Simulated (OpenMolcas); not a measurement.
# A workflow on AsH3 (arsine)

We compute the energy (HF/ANO-R0), then a single-point energy (CASSCF(2,2)/ANO-R1), then the energy along one coordinate (CASPT2(2,2)/ANO-R1), then the energy along one coordinate (SC-NEVPT2(2,2)/ANO-R1), then an energy scan (MC-PDFT[tPBE](2,2)/ANO-R1) of AsH3 (arsine). 

Program for the calculation: OpenMolcas 26.06.

### 1 The structure to begin with

The species is AsH3 (4 atoms), meant as a singlet with charge 0. SMILES: `[AsH3]`. The shape is that of a PBE0-D4/def2-TZVP optimisation.

Bond lengths: As1–H2 1.522 Å, As1–H3 1.522 Å, As1–H4 1.522 Å. Angles: H2–As1–H3 92.0°, H2–As1–H4 92.0°, H3–As1–H4 92.0°.

### 2 The energy at HF/ANO-R0 (sfX2C) (run 1)

The input, mol.xyz:

```xyz
4

As    -0.215800     0.487600    -0.346000
H      0.349900     0.630300     1.059400
H     -1.068000    -0.705500     0.061100
H      0.933900    -0.412500    -0.774500
```

The input, step1.inp:

```
&GATEWAY
Coord=mol.xyz
Basis=ANO-R0
Group=NoSym
&SEWARD
&SCF
PrOrbitals=0
&LOCALISATION
Occupied
Freeze
Pipek-Mezey
&LOCALISATION
FileOrb=$Project.LocOrb
Virtual
Pipek-Mezey
```

Started as:

```sh
$ export MOLCAS_MEM=1860
$ pymolcas step1.inp > step1.log
```

The log of the run, cut to the lines that bear on the results:

```text
--- Start Module: gateway ---
[...]
--- Stop Module: gateway /rc=_RC_ALL_IS_WELL_ ---
[...]
      Basis functions           21
[...]
       Convergence after   8 Iterations
[...]
::    Total SCF energy                              -2260.5402066003
[...]
      Total spin, S                                     0.0000000000
[...]
      Total electronic charge=   36.000000
      Total            charge=   -0.000000
[...]
      Dipole Moment (debye):
      Origin of the operator (angstrom)=   -0.2046    0.4624   -0.3281
                   X=  2.8668E-02               Y= -6.4883E-02               Z=  4.6033E-02           Total=  8.4562E-02
      Quadrupole Moment (debye*angstrom):
[...]
--- Start Module: localisation ---
[...]
--- Stop Module: localisation /rc=_RC_ALL_IS_WELL_ ---
--- Start Module: localisation ---
[...]
--- Stop Module: localisation /rc=_RC_ALL_IS_WELL_ ---
[...]
```

Run time: 4.5 s. Hardware: 1 thread of AMD EPYC 7R43 (Zen 3), shared host; peak memory 0.41 GiB.

### 3 The energy at CASSCF(2,2)/ANO-R1 (sfX2C) (run 2)

mol.xyz is that of step 2.

The input, step2.inp:

```
>>> EXPORT MOLCAS_PRINT=2

&GATEWAY
 COORD = mol.xyz
 BASIS = ANO-R0
 GROUP = NoSym

&SEWARD

&RASSCF
 FILEORB = $CurrDir/step1.LocOrb
 ALTER = 2
 1 17 18
 1 19 20
 SPIN = 1
 NACTEL = 2 0 0
 INACTIVE = 17
 RAS2 = 2
 ORBLISTING = Nothing
>>> COPY $Project.RunFile RUNFIL1
>>> COPY $Project.RasOrb INPORB

&GATEWAY
 COORD = mol.xyz
 BASIS = ANO-R1
 GROUP = NoSym

&SEWARD
>>> COPY $Project.RunFile RUNFIL2

&EXPBAS

&RASSCF
 FILEORB = $Project.ExpOrb
 SPIN = 1
 NACTEL = 2 0 0
 INACTIVE = 17
 RAS2 = 2
 ORBLISTING = Nothing
```

Started as:

```sh
$ export MOLCAS_MEM=1860
$ pymolcas step2.inp > step2.log
```

The log of the run, cut to the lines that bear on the results:

```text
--- Start Module: gateway ---
[...]
      Basis functions           21
[...]
      Number of active orbitals                  2
[...]
      Spin quantum number                      0.0
[...]
      Active orbitals                            2
[...]
      Number of CSFs                             3
[...]
      Number of root(s) required                 1
[...]
      Convergence after 13 iterations
[...]
      printout of CI-coefficients larger than  0.05 for root  1
      energy=   -2260.550163
      conf/sym  11     Coeff  Weight
             1  20   0.99334 0.98672
             3  02  -0.11524 0.01328
      Natural orbitals and occupation numbers for root  1
      sym 1:   1.973439   0.026561
      ************************************************************************************************************************
      *                                                    Final results                                                     *
[...]
::    RASSCF root number  1 Total energy:  -2260.55016308
[...]
      Basis functions           54
[...]
      Convergence after 14 iterations
[...]
::    RASSCF root number  1 Total energy:  -2260.82716280
[...]
      Total electronic charge=   36.000000
      Total            charge=   -0.000000
[...]
```

It took 16 s on 1 thread of AMD EPYC 7R43 (Zen 3), shared host; peak memory 0.41 GiB.

### 4 An energy scan at CASPT2(2,2)/ANO-R1 (sfX2C, ipea shift 0.25 Eh, pt2 variant SS) (run 3)

The input, step3.inp:

```
>>> COPY $CurrDir/step2.RasOrb $Project.RasOrb
>>> ForEach K in (1, 2, 3, 4, 5, 6, 7, 8, 9)

&GATEWAY
 Coord = $CurrDir/point$K.xyz
 Basis = ANO-R1
 Group = NoSym

&SEWARD

&RASSCF
 FileOrb = $Project.RasOrb
 Spin = 1
 Nactel = 2 0 0
 Inactive = 17
 Ras2 = 2
 OrbListing = Nothing

&CASPT2
 Imaginary = 0.2
 Frozen = 9
>>> EndDo
```

Started as:

```sh
$ export MOLCAS_MEM=1860
$ pymolcas step3.inp > step3.log
```

The log of the run:

```text
--- Start Module: gateway ---

                                              &GATEWAY

                       available to each process: 1.9 GB of memory, 1 thread

++    Symmetry information:
      ---------------------

                    Character Table for C1

                             E
                    a        1  x, y, xy, Rz, z, xz, Ry, yz, Rx, I
--

++    Basis set information:
      ----------------------

      Basis set label: AS.ANO-R...5S4P3D1F.

      Electronic valence basis set:
      ------------------
      Associated Effective Charge  33.000000 au
      Associated Actual Charge     33.000000 au
      Nuclear Model: Finite nucleus - Gaussian distribution
        Gaussian exponent, Xi/bohr**(-2):  2.50420E+08

      Shell  nPrim  nBasis  Cartesian Spherical Contaminant
         s      21       5        X
         p      15       4        X
         d       9       3                 X
         f       6       1                 X

      Basis set label: H.ANO-R...2S1P.

      Electronic valence basis set:
      ------------------
      Associated Effective Charge   1.000000 au
      Associated Actual Charge      1.000000 au
      Nuclear Model: Finite nucleus - Gaussian distribution
        Gaussian exponent, Xi/bohr**(-2):  2.12482E+09

      Shell  nPrim  nBasis  Cartesian Spherical Contaminant
         s       7       2        X
         p       4       1        X
--

++    Molecular structure info:
      -------------------------

                    ************************************************
                    **** Cartesian Coordinates / bohr, angstrom ****
                    ************************************************

     Center  Label                x              y              z                     x              y              z
        1      AS1             -0.301239       0.948312      -0.389106             -0.159409       0.501825      -0.205906
        2      H2               0.661215       1.191094       2.001976              0.349900       0.630300       1.059400
        3      H3              -1.911664      -1.306320       0.380202             -1.011609      -0.691275       0.201194
        4      H4               1.871379      -0.752631      -1.198854              0.990291      -0.398275      -0.634406

                    ***************************************
                    *    InterNuclear Distances / bohr    *
                    ***************************************

               1 AS1           2 H2            3 H3            4 H4
    1 AS1      0.000000
    2 H2       2.588925        0.000000
    3 H3       2.875529        3.935345        0.000000
    4 H4       2.875616        3.935463        4.136593        0.000000

                    *******************************************
                    *    InterNuclear Distances / angstrom    *
                    *******************************************

               1 AS1           2 H2            3 H3            4 H4
    1 AS1      0.000000
    2 H2       1.370000        0.000000
    3 H3       1.521665        2.082495        0.000000
    4 H4       1.521710        2.082558        2.188991        0.000000

                    **************************************
                    *    Valence Bond Angles / degree    *
                    **************************************
                          Atom centers                 Phi
                      2 H2       1 AS1      3 H3        91.99
                      2 H2       1 AS1      4 H4        91.99
                      3 H3       1 AS1      4 H4        91.99
--

            Nuclear Potential Energy             36.44850516 au

--- Stop Module: gateway /rc=_RC_ALL_IS_WELL_ ---

--- Start Module: seward ---

                                              &SEWARD

                       available to each process: 1.9 GB of memory, 1 thread

               SEWARD will generate:
                  Multipole Moment integrals up to order  2
                  Kinetic Energy integrals
                  Nuclear Attraction integrals (finite nuclei - Gaussian type)
                  One-Electron Hamiltonian integrals
                  Velocity integrals
                  Relativistic X2C integrals
                  Orbital angular momentum around ( -0.2815   0.9003  -0.3587 )
                  Velocity quadrupole around ( -0.2815   0.9003  -0.3587 )
                  Atomic mean-field integrals
                  Two-Electron Repulsion integrals

                   Integrals are discarded if absolute value <: 1.00E-14
                   Integral cutoff threshold is set to       <: 1.00E-16

            Nuclear Potential Energy             36.44850516 au

      Basis set specifications :
      Symmetry species         a
      Basis functions           54

--- Stop Module: seward /rc=_RC_ALL_IS_WELL_ ---
--- Module seward spent 7 seconds ---

--- Start Module: rasscf ---

                                              &RASSCF

                       available to each process: 1.9 GB of memory, 1 thread

      Header of the ONEINT file:
      --------------------------

      OrdInt status: non-squared

[... 89 lines left out ...]
      Convergence after 12 iterations
[... 12 lines left out ...]
      conf/sym  11     Coeff  Weight
[... 14 lines left out ...]
      RASSCF energy for state  1                  -2260.81608762
[... 42 lines left out ...]
      Dipole Moment (debye):
[... 114 lines left out ...]
      Imaginary shift                            0.20
[... 51 lines left out ...]
      Total energy:           -2261.3136089918
[... 246 lines left out ...]
                                         RASSCF iterations: Energy and convergence statistics
[... 22 lines left out ...]
      energy=   -2260.827166
[... 11 lines left out ...]
++    Final optimization conditions:
[... 17 lines left out ...]
      Von Neumann Entropy (Root   1) =  0.10110
[... 101 lines left out ...]
 ###    WARNING: User changed nr of frozen orbitals.                         ###
[... 89 lines left out ...]
      Reference energy:       -2260.8271655989
[... 179 lines left out ...]
      Nuclear repulsion energy =   34.08547021
[... 90 lines left out ...]
      printout of CI-coefficients larger than  0.05 for root  1
[... 9 lines left out ...]
      *                                                    Final results                                                     *
[... 19 lines left out ...]
::    RASSCF root number  1 Total energy:  -2260.82246783
[... 90 lines left out ...]
      Spin density orbitals for root   1 are written to the SPDORB.1 file
[... 98 lines left out ...]
  FINAL CASPT2 RESULT:
[... 30 lines left out ...]
::    CASPT2 Root  1     Total energy:  -2261.31589916
[... 238 lines left out ...]
      Note: transformation to natural orbitals
[... 8 lines left out ...]
      Natural orbitals and occupation numbers for root  1
[... 20 lines left out ...]
      Final state energy(ies):
[... 92 lines left out ...]
      Natural orbitals for root   1 are written to the RASORB.1 file
[... 72 lines left out ...]
 Compute H0 matrices for state    1
[... 34 lines left out ...]
      Reference weight:           0.92406
[... 253 lines left out ...]
      Convergence after 12 iterations
[... 12 lines left out ...]
      conf/sym  11     Coeff  Weight
[... 14 lines left out ...]
      RASSCF energy for state  1                  -2260.77362530
[... 42 lines left out ...]
      Dipole Moment (debye):
[... 114 lines left out ...]
      Imaginary shift                            0.20
[... 49 lines left out ...]
      Total energy:           -2261.2621427973
[... 244 lines left out ...]
                                         RASSCF iterations: Energy and convergence statistics
[... 22 lines left out ...]
      energy=   -2260.744874
[... 11 lines left out ...]
++    Final optimization conditions:
[... 17 lines left out ...]
      Von Neumann Entropy (Root   1) =  0.59187
[... 101 lines left out ...]
 ###    WARNING: User changed nr of frozen orbitals.                         ###
[... 86 lines left out ...]
      Reference energy:       -2260.7448738638
[... 179 lines left out ...]
      Nuclear repulsion energy =   29.23924012
[... 90 lines left out ...]
      printout of CI-coefficients larger than  0.05 for root  1
[... 9 lines left out ...]
      *                                                    Final results                                                     *
[... 19 lines left out ...]
::    RASSCF root number  1 Total energy:  -2260.72643382
[... 89 lines left out ...]
      Spin density orbitals for root   1 are written to the SPDORB.1 file
[... 96 lines left out ...]
  FINAL CASPT2 RESULT:
[... 30 lines left out ...]
::    CASPT2 Root  1     Total energy:  -2261.21138045
[... 238 lines left out ...]
      Note: transformation to natural orbitals
[... 8 lines left out ...]
      Natural orbitals and occupation numbers for root  1
[... 20 lines left out ...]
      Final state energy(ies):
[... 91 lines left out ...]
      Natural orbitals for root   1 are written to the RASORB.1 file
[... 72 lines left out ...]
 Compute H0 matrices for state    1
[... 32 lines left out ...]
      Reference weight:           0.92526
[... 253 lines left out ...]
      Convergence after 11 iterations
[... 12 lines left out ...]
      conf/sym  11     Coeff  Weight
[... 14 lines left out ...]
      RASSCF energy for state  1                  -2260.71596485
[... 42 lines left out ...]
      Dipole Moment (debye):
[... 39 lines left out ...]
      NBO located      0.998 non-bonded electrons on atom AS1
      NBO located      0.999 non-bonded electrons on atom AS1
      NBO located      1.000 non-bonded electrons on atom AS1
      NBO located      1.000 non-bonded electrons on atom AS1
      NBO located      1.000 non-bonded electrons on atom AS1
      NBO located      1.000 non-bonded electrons on atom AS1
      NBO located      1.000 non-bonded electrons on atom AS1
      NBO located      1.000 non-bonded electrons on atom AS1
      NBO located      1.000 non-bonded electrons on atom AS1
      NBO located      1.000 non-bonded electrons on atom AS1
      NBO located      1.000 non-bonded electrons on atom AS1
      NBO located      1.000 non-bonded electrons on atom AS1
      NBO located      1.000 non-bonded electrons on atom AS1
      The remaining    4.116 electrons are to be considered as diffuse
--

--

      Average orbitals are written to the RASORB file
      Natural orbitals for root   1 are written to the RASORB.1 file
      Spin density orbitals for root   1 are written to the SPDORB.1 file

--- Stop Module: rasscf /rc=_RC_ALL_IS_WELL_ ---
--- Module rasscf spent 3 seconds ---

--- Start Module: caspt2 ---

                                              &CASPT2

                       available to each process: 1.9 GB of memory, 1 thread

 ###############################################################################
 ###    WARNING: User changed nr of frozen orbitals.                         ###
 ###############################################################################

++    Wave function specifications:
      -----------------------------

      Number of closed shell electrons          16
      Number of electrons in active shells       2
      Max number of holes in RAS1 space          0
      Max number of electrons in RAS3 space      0
      Number of inactive orbitals                8
      Number of active orbitals                  2
      Number of secondary orbitals              35
      Spin quantum number                      0.0
      State symmetry                             1
      Number of CSFs                             3
      Number of CASSCF root(s) available         1
      CASPT2 state passed to geometry opt.       1
      A file JOBMIX will be created
      This is a CASSCF or RASSCF reference function
--

++    Orbital specifications:
      -----------------------

      Symmetry species                           1
                                                 a
      Frozen orbitals                            9
      Inactive orbitals                          8
      Active orbitals                            2
      Secondary orbitals                        35
      Deleted orbitals                           0
      Number of basis functions                 54
--

++    CASPT2 specifications:
      ----------------------

      Type of calculation                        SS-CASPT2
      Fock operator                              state-specific
      IPEA shift                                 0.25
      Real shift                                 0.00
      Imaginary shift                            0.20
      The input orbitals will be transformed to quasi-canonical
--

--------------------------------------------------------------------------------
 Estimated memory requirements:
  POLY3 :                   250070
  RHS:                      276730
  SIGMA :                   295360
  PRPCTL:                        0
 Available workspace:    232489548

++ CASPT2 computation for group   1

********************************************************************************
 Multi-State initialization phase begins for group   1
--------------------------------------------------------------------------------
********************************************************************************
 Compute H0 matrices for state    1
--------------------------------------------------------------------------------
--------------------------------------------------------------------------------
 H0 matrices have been computed.

********************************************************************************
  CASPT2 EQUATION SOLUTION
--------------------------------------------------------------------------------

  Total nr of CASPT2 parameters:
   Before reduction:       68625
   After  reduction:       65292

 Variance of |WF0>:       5.7507987036

 The contributions to the second order correlation energy in atomic units.
-----------------------------------------------------------------------------------------------------------------------------
  IT.      VJTU        VJTI        ATVX        AIVX        VJAI        BVAT        BJAT        BJAI        TOTAL       RNORM
-----------------------------------------------------------------------------------------------------------------------------
   1     0.000000   -0.000013    0.000000   -0.006393   -0.008515   -0.000031   -0.026992   -0.440318   -0.482262    0.000427
   2     0.000000   -0.000013    0.000000   -0.006417   -0.008516   -0.000031   -0.026995   -0.440318   -0.482289    0.000027
   3     0.000000   -0.000013    0.000000   -0.006417   -0.008516   -0.000031   -0.026995   -0.440318   -0.482290    0.000005
-----------------------------------------------------------------------------------------------------------------------------

  FINAL CASPT2 RESULT:

      Reference energy:       -2260.7159648492
      E2 (Non-variational):      -0.4822899427
      Shift correction:          -0.0012464658
      E2 (Variational):          -0.4835364085
      Total energy:           -2261.1995012577
      Residual norm:              0.0000006128
      Reference weight:           0.92546

      Contributions to the CASPT2 correlation energy
      Active & Virtual Only:         -0.0000308661
      One Inactive Excited:          -0.0334116945
      Two Inactive Excited:          -0.4488473822

++ Denominators, etc.
--------------------------------------------------------------------------------------------------------------
 Report on small energy denominators, large coefficients, and large energy contributions.
CASE  SYMM ACTIVE-MIX  NON-ACTIVE INDICES          DENOMINATOR     RHS VALUE       COEFFICIENT     CONTRIBUTION
AIVX     1  Mu1.0003  In1.015 Se1.022               1.19759732     -0.03149257      0.02533718     -0.00079793
AIVX     1  Mu1.0003  In1.015 Se1.024               1.37487692      0.04812913     -0.03418699     -0.00164539
BJATM    1  Mu1.0001  In1.016 Se1.027 Se1.024       1.76002162     -0.04640198      0.02604533     -0.00120855
[... 25 lines of this table left out ...]
BJAIM    1  Se1.023 In1.016 Se1.025 In1.017         1.77790900      0.05112133     -0.02839456     -0.00145157
--

   (Skipping property calculation,
    use PROP keyword to activate)
--

  Total CASPT2 energies:
::    CASPT2 Root  1     Total energy:  -2261.19950126

  A NEW JOBIPH FILE NAMED 'JOBMIX' IS PREPARED.
********************************************************************************
--- Stop Module: caspt2 /rc=_RC_ALL_IS_WELL_ ---

>>> END FOREACH

.##################.
.# Happy landing! #.
.##################.

    Timing: Wall=100.71 User=83.49 System=14.58
```

It took 1.7 min on 1 thread of AMD EPYC 7R43 (Zen 3), shared host; peak memory 0.41 GiB.

The scan, from its lowest point:

```csv
H2–As1 (Å),energy (kJ/mol)
1.370,23.3
1.522,0.0
1.674,17.3
1.902,74.2
2.206,158.4
2.587,239.4
3.043,291.7
3.652,315.8
4.565,322.9
```

(Part 1 of 3 ends here.)
